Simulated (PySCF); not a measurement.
# C₆H₁₀Se: runs on many settings, part 2 of 2

PySCF 2.14.0. Atoms count from 0.

### Step 5. Spin-spin couplings: OPBE/6-31G*

What the job is given:

```
{"job": {"kind": "j", "xc": "OPBE", "basis": "6-31G*", "grid": 1}, "charge": 0, "multiplicity": 1}
C     -2.847525     1.447854     0.237289
C     -2.548586     0.163634     0.098003
C     -1.206840    -0.396745     0.157054
C     -0.983844    -1.700324    -0.013613
Se     0.207309     0.863164     0.500751
C      1.800556    -0.288707     0.376994
C      3.050764     0.549255     0.565865
H     -2.078960     2.188376     0.410593
H     -3.860342     1.807104     0.181781
H     -3.331547    -0.564229    -0.077479
H     -1.803131    -2.373842    -0.205663
H     -0.006874    -2.146925     0.027730
H      1.786318    -0.756254    -0.609395
H      1.721320    -1.053901     1.151471
H      3.054482     1.017005     1.549258
H      3.936310    -0.077577     0.476293
H      3.103591     1.334144    -0.187381
```

With the program's defaults for keys left out, this is: OPBE/6-31G* indirect spin-spin coupling, non-relativistic, gas phase.

Output:

```text
final grid: 63136 points
cycle   1  E = -2636.3768158922  dE = -3.839e-01  |g| = 5.208e-01  |ddm| = 3.938e+00
cycle   2  E = -2636.3345856686  dE =  4.223e-02  |g| = 6.510e-01  |ddm| = 1.343e+00
cycle   3  E = -2636.4504538998  dE = -1.159e-01  |g| = 1.201e-01  |ddm| = 7.768e-01
cycle   4  E = -2636.4544833794  dE = -4.029e-03  |g| = 5.414e-02  |ddm| = 2.109e-01
cycle   5  E = -2636.4552633659  dE = -7.800e-04  |g| = 2.088e-02  |ddm| = 6.984e-02
cycle   6  E = -2636.4553828100  dE = -1.194e-04  |g| = 3.589e-03  |ddm| = 2.408e-02
cycle   7  E = -2636.4553849839  dE = -2.174e-06  |g| = 2.145e-03  |ddm| = 5.463e-03
cycle   8  E = -2636.4553860968  dE = -1.113e-06  |g| = 6.516e-04  |ddm| = 2.421e-03
cycle   9  E = -2636.4553862052  dE = -1.084e-07  |g| = 2.017e-04  |ddm| = 8.145e-04
cycle  10  E = -2636.4553862155  dE = -1.032e-08  |g| = 3.182e-05  |ddm| = 2.157e-04
cycle  11  E = -2636.4553862157  dE = -1.755e-10  |g| = 1.731e-05  |ddm| = 5.038e-05
converged SCF energy = -2636.4553862157

Indirect spin-spin couplings (Hz)
  i      j    bonds     total        FC       PSO       DSO        SD
  0 C    1 C    1     80.727    88.103    -7.569     0.192         -
  0 C    2 C    2     -2.776    -2.842     0.039     0.026         -
  0 C    3 C    3      8.366     7.932     0.518    -0.084         -
  0 C    5 C    4      0.853     0.970    -0.005    -0.111         -
  0 C    7 H    1    154.062   153.062     0.083     0.917         -
  0 C    8 H    1    156.509   155.702     0.077     0.730         -
  0 C    9 H    2     -3.258    -1.730    -1.083    -0.445         -
  0 C   10 H    4     -2.064    -2.091     0.289    -0.262         -
  0 C   11 H    4     -0.778    -0.696     0.293    -0.375         -
  0 C   12 H    5     -0.288    -0.090     0.098    -0.296         -
  0 C   13 H    5     -0.256    -0.043     0.107    -0.320         -
  1 C    2 C    1     65.504    67.468    -2.312     0.348         -
  1 C    3 C    2     -0.940    -0.966     0.021     0.006         -
  1 C    5 C    3      0.815     0.899     0.015    -0.099         -
  1 C    7 H    2     -4.387    -2.843    -1.257    -0.287         -
  1 C    8 H    2     -3.774    -2.186    -1.158    -0.430         -
  1 C    9 H    1    151.621   150.559    -0.002     1.064         -
  1 C   10 H    3      7.174     7.181    -0.159     0.151         -
  1 C   11 H    3     10.233    10.429     0.195    -0.391         -
  1 C   12 H    4     -0.436    -0.290     0.081    -0.227         -
  1 C   13 H    4     -0.429    -0.265     0.090    -0.253         -
  1 C   15 H    5      0.650     0.801     0.120    -0.272         -
  2 C    3 C    1     82.091    88.604    -6.799     0.286         -
  2 C    5 C    2     -1.722    -1.601    -0.113    -0.007         -
  2 C    6 C    3      2.689     2.793    -0.001    -0.103         -
  2 C    7 H    3      8.789     8.776    -0.210     0.222         -
  2 C    8 H    3     12.236    12.368     0.194    -0.326         -
  2 C    9 H    2      6.391     6.615    -0.279     0.055         -
  2 C   10 H    2      0.313     1.623    -1.132    -0.177         -
  2 C   11 H    2     -6.458    -5.228    -1.102    -0.128         -
  2 C   12 H    3      0.577     0.628    -0.203     0.152         -
  2 C   13 H    3      0.223     0.314    -0.198     0.107         -
  2 C   14 H    4     -0.461    -0.111     0.064    -0.414         -
  2 C   15 H    4      1.512     1.734     0.084    -0.307         -
  2 C   16 H    4     -0.418    -0.074     0.058    -0.403         -
  3 C    5 C    3      3.061     3.115    -0.109     0.055         -
  3 C    7 H    4     -2.590    -2.514     0.259    -0.335         -
  3 C    8 H    4     -1.586    -1.563     0.296    -0.319         -
  3 C    9 H    3      4.218     4.295    -0.182     0.105         -
  3 C   10 H    1    156.593   155.558     0.191     0.844         -
  3 C   11 H    1    157.672   156.586     0.157     0.929         -
  3 C   12 H    4      0.459     0.344    -0.191     0.306         -
  3 C   13 H    4      0.485     0.385    -0.189     0.288         -
  3 C   14 H    5     -0.168     0.002     0.069    -0.238         -
  3 C   15 H    5     -0.297    -0.204     0.055    -0.148         -
  5 C    6 C    1     40.251    40.451    -0.450     0.250         -
  5 C    7 H    5     -0.530    -0.054     0.070    -0.546         -
  5 C   10 H    4      0.825     0.911     0.112    -0.199         -
  5 C   11 H    4      0.538     0.164    -0.233     0.607         -
  5 C   12 H    1    145.339   143.721     0.334     1.284         -
  5 C   13 H    1    145.577   143.958     0.340     1.279         -
  5 C   14 H    2     -5.387    -5.519     0.081     0.050         -
  5 C   15 H    2     -0.675    -0.908     0.240    -0.008         -
  5 C   16 H    2     -5.438    -5.577     0.085     0.054         -
  6 C    8 H    6     -0.154    -0.014     0.103    -0.244         -
  6 C    9 H    5      0.559     0.711     0.133    -0.285         -
  6 C   11 H    5     -0.203    -0.193     0.052    -0.061         -
  6 C   12 H    2     -3.657    -3.768     0.164    -0.053         -
  6 C   13 H    2     -3.497    -3.608     0.166    -0.055         -
  6 C   14 H    1    132.999   131.302     0.879     0.817         -
  6 C   15 H    1    133.679   131.997     0.935     0.747         -
  6 C   16 H    1    133.039   131.346     0.873     0.821         -
  7 H    8 H    2     -5.621    -4.718     2.003    -2.906         -
  7 H    9 H    3     15.355    16.827     1.403    -2.876         -
  7 H   10 H    5      0.725     1.261     0.716    -1.252         -
  7 H   11 H    5      0.527     1.309     0.647    -1.430         -
  7 H   12 H    6     -1.075     0.022     0.346    -1.444         -
  7 H   13 H    6     -1.167     0.007     0.398    -1.571         -
  7 H   14 H    7     -0.596    -0.017     0.053    -0.632         -
  7 H   15 H    7     -0.731    -0.089     0.372    -1.013         -
  7 H   16 H    7     -0.537    -0.016     0.008    -0.529         -
  8 H    9 H    3     10.251    10.774    -0.048    -0.476         -
  8 H   10 H    5      0.998     1.309     0.501    -0.812         -
  8 H   11 H    5      1.407     1.999     0.769    -1.362         -
  8 H   12 H    6     -0.648    -0.012     0.471    -1.107         -
  8 H   13 H    6     -0.655     0.011     0.491    -1.157         -
  8 H   14 H    7     -0.493    -0.006     0.322    -0.809         -
  8 H   15 H    7     -0.480    -0.022     0.419    -0.877         -
  8 H   16 H    7     -0.472    -0.004     0.305    -0.773         -
  9 H   10 H    4     -0.447    -1.199    -1.094     1.846         -
  9 H   11 H    4     -1.324    -0.745     0.851    -1.429         -
  9 H   12 H    5     -0.324     0.086     0.420    -0.831         -
  9 H   13 H    5     -0.405     0.036     0.439    -0.881         -
  9 H   14 H    6     -0.594     0.003     0.458    -1.056         -
  9 H   16 H    6     -0.580     0.009     0.448    -1.037         -
 10 H   11 H    2     -6.992    -6.108     1.935    -2.819         -
 10 H   12 H    5     -0.469    -0.308     0.340    -0.501         -
 10 H   13 H    5     -0.495    -0.310     0.364    -0.548         -
 10 H   14 H    6     -0.505     0.055     0.513    -1.073         -
 10 H   15 H    6     -0.244     0.127     0.440    -0.810         -
 10 H   16 H    6     -0.498     0.060     0.508    -1.066         -
 11 H   12 H    5      0.621    -0.822    -1.435     2.877         -
 11 H   13 H    5      0.670    -0.833    -1.491     2.994         -
 11 H   14 H    6     -0.214     0.047     0.307    -0.568         -
 11 H   15 H    6      0.219     0.173     0.077    -0.032         -
 11 H   16 H    6     -0.248     0.039     0.328    -0.615         -
 12 H   13 H    2    -12.276   -12.216     1.201    -1.261         -
 12 H   14 H    3     12.875    13.749     1.577    -2.451         -
 12 H   15 H    3      3.194     3.182     0.127    -0.115         -
 12 H   16 H    3      3.270     3.136     0.077     0.057         -
 13 H   14 H    3      3.625     3.478     0.053     0.094         -
 13 H   15 H    3      2.750     2.761     0.163    -0.173         -
 13 H   16 H    3     12.735    13.609     1.579    -2.453         -
 14 H   15 H    2    -17.699   -16.859     1.497    -2.336         -
 14 H   16 H    2    -16.851   -16.212     1.418    -2.057         -
 15 H   16 H    2    -17.751   -16.918     1.491    -2.324         -
```

Run time: 14 s. Hardware: 1 thread of Intel Xeon 6975P-C, shared host; peak memory 0.52 GiB.

The basis is not made for couplings: without tight functions at the nuclei these values are rough.

Beyond four bonds or across contacts, the largest of 1 Hz or more: H8–H11 1.4 Hz, H7–H13 -1.2 Hz, H7–H12 -1.1 Hz.

Couplings of 1 Hz or more over one to four bonds, nine at most for each number, with means over like pairs (isotopes 13C, 1H):

```
   pair  bonds  J (Hz)  Fermi contact (Hz)  dihedral (°)
 C3–H11      1   157.7               156.6             –
 C3–H10      1   156.6               155.6             –
  C0–H8      1   156.5               155.7             –
  C0–H7      1   154.1               153.1             –
  C1–H9      1   151.6               150.6             –
 C5–H12      1   145.5               143.8             –
 C6–H14      1   133.2               131.5             –
  C2–C3      1    82.1                88.6             –
  C0–C1      1    80.7                88.1             –
H14–H15      2   -17.4               -16.7             –
H12–H13      2   -12.3               -12.2             –
H10–H11      2    -7.0                -6.1             –
 C2–H11      2    -6.5                -5.2             –
  C2–H9      2     6.4                 6.6             –
  H7–H8      2    -5.6                -4.7             –
  C1–H7      2    -4.4                -2.8             –
 C5–H14      2    -3.8                -4.0             –
  C1–H8      2    -3.8                -2.2             –
  H7–H9      3    15.4                16.8          -180
  C2–H8      3    12.2                12.4           180
  H8–H9      3    10.3                10.8             0
 C1–H11      3    10.2                10.4          -180
  C2–H7      3     8.8                 8.8             0
  C0–C3      3     8.4                 7.9          -179
 C1–H10      3     7.2                 7.2             0
H12–H14      3     6.4                 6.7             –
  C3–H9      3     4.2                 4.3             1
  C3–H7      4    -2.6                -2.5             –
 C0–H10      4    -2.1                -2.1             –
  C3–H8      4    -1.6                -1.6             –
 H9–H11      4    -1.3                -0.7             –
```

Means hide unlike values in this fixed geometry: C5–H14 from -5.4 to -0.7 Hz; H12–H14 from 2.8 to 12.9 Hz. They hold only if the pairs exchange fast.

The spin-dipole term was not solved, so all couplings lack that part.

The response was solved for the nuclei of C, H alone, so couplings that need other nuclei can be missing.

Shifts (PBE0/pcSseg-1, unscaled) and these couplings together give the proton spectrum at 400 MHz below.

¹H NMR δ 6.72 (ddd, J = 15.4, 10.3, 1.3 Hz, 1H), 5.67 (ddt, J = 15.4, 5.6, 1.1 Hz, 1H), 5.64 (dd, J = 7.0, 1.0 Hz, 1H), 5.51 (ddt, J = 10.3, 5.6, 1.2 Hz, 1H), 5.02 (dt, J = 7.0, 1.4 Hz, 1H), 2.80 (qd, J = 6.4, 1.1 Hz, 2H), 1.51 (t, J = 6.4 Hz, 3H). The letters are first-order; like nuclei with unlike couplings give more lines.

### Step 6. Excited states and response: B97-2/pcSseg-1

The job, as its differences from that of step 5:

```diff
@@ -1,2 +1,2 @@
-{"job": {"kind": "j", "xc": "OPBE", "basis": "6-31G*", "grid": 1}, "charge": 0, "multiplicity": 1}
+{"job": {"kind": "uv", "xc": "B97-2", "basis": "pcSseg-1", "nstates": 12, "ntriplets": 5, "tda": false, "scf": {"damp": 0.3, "aux": "def2-qzvpp-jkfit"}}, "charge": 0, "multiplicity": 1}
 C     -2.847525     1.447854     0.237289
```

With the program's defaults for keys left out, this is: TDDFT B97-2/pcSseg-1, vertical, gas phase, core orbitals frozen in the response.

Output:

```text
damping 0.30 in the first 6 cycles
final grid: 134048 points
cycle   1  E = -2636.3821440571  dE = -3.517e-01  |g| = 6.845e-01  |ddm| = 3.869e+00
cycle   2  E = -2636.4189545701  dE = -3.681e-02  |g| = 2.208e-01  |ddm| = 4.789e-01
cycle   3  E = -2636.4245486380  dE = -5.594e-03  |g| = 1.376e-01  |ddm| = 2.891e-01
cycle   4  E = -2636.4255443272  dE = -9.957e-04  |g| = 1.138e-01  |ddm| = 2.320e-01
cycle   5  E = -2636.4254121777  dE =  1.321e-04  |g| = 1.141e-01  |ddm| = 2.191e-01
cycle   6  E = -2636.4153319961  dE =  1.008e-02  |g| = 2.211e-01  |ddm| = 3.214e-01
cycle   7  E = -2636.3771039695  dE =  3.823e-02  |g| = 4.337e-01  |ddm| = 6.224e-01
cycle   8  E = -2636.4288812815  dE = -5.178e-02  |g| = 1.289e-02  |ddm| = 4.086e-01
cycle   9  E = -2636.4289042287  dE = -2.295e-05  |g| = 6.901e-03  |ddm| = 1.622e-02
cycle  10  E = -2636.4289149004  dE = -1.067e-05  |g| = 2.218e-03  |ddm| = 7.019e-03
cycle  11  E = -2636.4289161502  dE = -1.250e-06  |g| = 3.769e-04  |ddm| = 2.338e-03
cycle  12  E = -2636.4289161797  dE = -2.948e-08  |g| = 1.353e-04  |ddm| = 3.728e-04
cycle  13  E = -2636.4289161840  dE = -4.358e-09  |g| = 2.741e-05  |ddm| = 1.247e-04
cycle  14  E = -2636.4289161842  dE = -1.937e-10  |g| = 7.425e-06  |ddm| = 4.190e-05
converged SCF energy = -2636.4289161842

Static polarisability (au): isotropic 91.989, principal 49.756 105.275 120.937

Singlet excitations
state   eV       nm        f      main configurations
  1   4.2386    292.5   0.04503   H->L 0.92
  2   4.9210    251.9   0.00009   H->L+1 0.97
  3   5.9440    208.6   0.40955   H-1->L 0.83
  4   5.9516    208.3   0.02729   H->L+2 0.90
  5   6.2745    197.6   0.00085   H-1->L+1 0.76, H-2->L 0.21
  6   6.3180    196.2   0.00198   H-2->L 0.74, H-1->L+1 0.22
  7   6.7410    183.9   0.00662   H->L+4 0.78, H->L+3 0.18
  8   6.8092    182.1   0.08789   H->L+3 0.74, H->L+4 0.18
  9   7.0041    177.0   0.00013   H->L+5 0.53, H-1->L+2 0.45
 10   7.0962    174.7   0.00867   H-1->L+2 0.51, H->L+5 0.44
 11   7.1745    172.8   0.00060   H-3->L 0.92
 12   7.5790    163.6   0.00766   H->L+6 0.94

Triplet excitations (Tamm-Dancoff, eV): 3.1896 4.0525 4.5178 5.3085 5.8628
```

It took 30 s on 1 thread of Intel Xeon 6975P-C, shared host; peak memory 0.87 GiB.

This run: HOMO -5.79 eV, LUMO -0.90 eV; lowest singlet 4.24 eV.

### Step 7. Comparing the runs: electronic excitations

Excitations and ground-state properties, with basis size and wall time:

```
           run  lowest singlet (eV)  brightest (eV)      f  gap (eV)  α (Å³)  μ (D)  functions  time
PBE0/def2-SVPD                 4.22            5.85  0.379      5.09   15.68   1.31        241  35 s
B97-2/pcSseg-1                 4.24            5.94  0.410      4.89   13.63   1.24        193  30 s
```

### Step 8. Summary of results

This closing draws on all 2 parts.

```
                                                              quantity                                            value
                                ¹³C shifts against TMS (PBE0/pcSseg-1)       159.1, 144.7, 123.2, 118.9, 29.4, 13.1 ppm
¹H shifts against TMS (PBE0/pcSseg-1, means over atoms taken as alike)     6.72, 5.67, 5.64, 5.51, 5.02, 2.80, 1.51 ppm
                             ⁷⁷Se shifts against Me2Se (PBE0/pcSseg-1)                                          256 ppm
                                       lowest singlet (PBE0/def2-SVPD)                      4.22 eV (294 nm), f = 0.054
                              brightest single state of those computed                      state 5, 5.85 eV, f = 0.379
                                                        lowest triplet                                          3.05 eV
                           largest coupling of the table (OPBE/6-31G*)                         ¹J(C,H) C3–H11, 157.7 Hz
                                           range of the lowest singlet                                  4.22 to 4.24 eV
                                         property runs in this session  5, of which 1 failed and 0 gave unsound results
```

What this shows: Single values in the summary come from the first sound run of each kind (PBE0/pcSseg-1; PBE0/def2-SVPD; OPBE/6-31G*), which need not be the best level. The most deshielded hydrogen is H9 (hydrogen on an alkene CH), at 6.72 ppm: olefinic region. At PBE0/pcSseg-1: The largest span, 916 ppm, is at Se4, where the paramagnetic term is -1498 ppm. The first singlet state (HOMO→LUMO 0.93) lies at 4.22 eV and is bright; of the 6 states computed, the strongest absorption comes from state 5 at 5.85 eV. The lowest triplet lies 1.17 eV below the lowest singlet (triplets in Tamm-Dancoff, singlets in full TDDFT). In the run at OPBE/6-31G*, the largest coupling of the table is C3–H11, 157.7 Hz, of which the Fermi-contact term gives 156.6 Hz. Couplings across rotatable bonds belong to this one conformer; where others are populated, the observed values are averages. The lowest singlet runs from 4.22 eV (PBE0/def2-SVPD) to 4.24 eV (B97-2/pcSseg-1), while the orbital gap spans 4.89 to 5.09 eV. The lowest state need not be the same one in every run. The runs solved for a few states only, so the brightest column depends on that window. Spin-orbit coupling is left out, which matters for shieldings and couplings at and beside the heavy atoms. Couplings from bases without tight functions are rough.
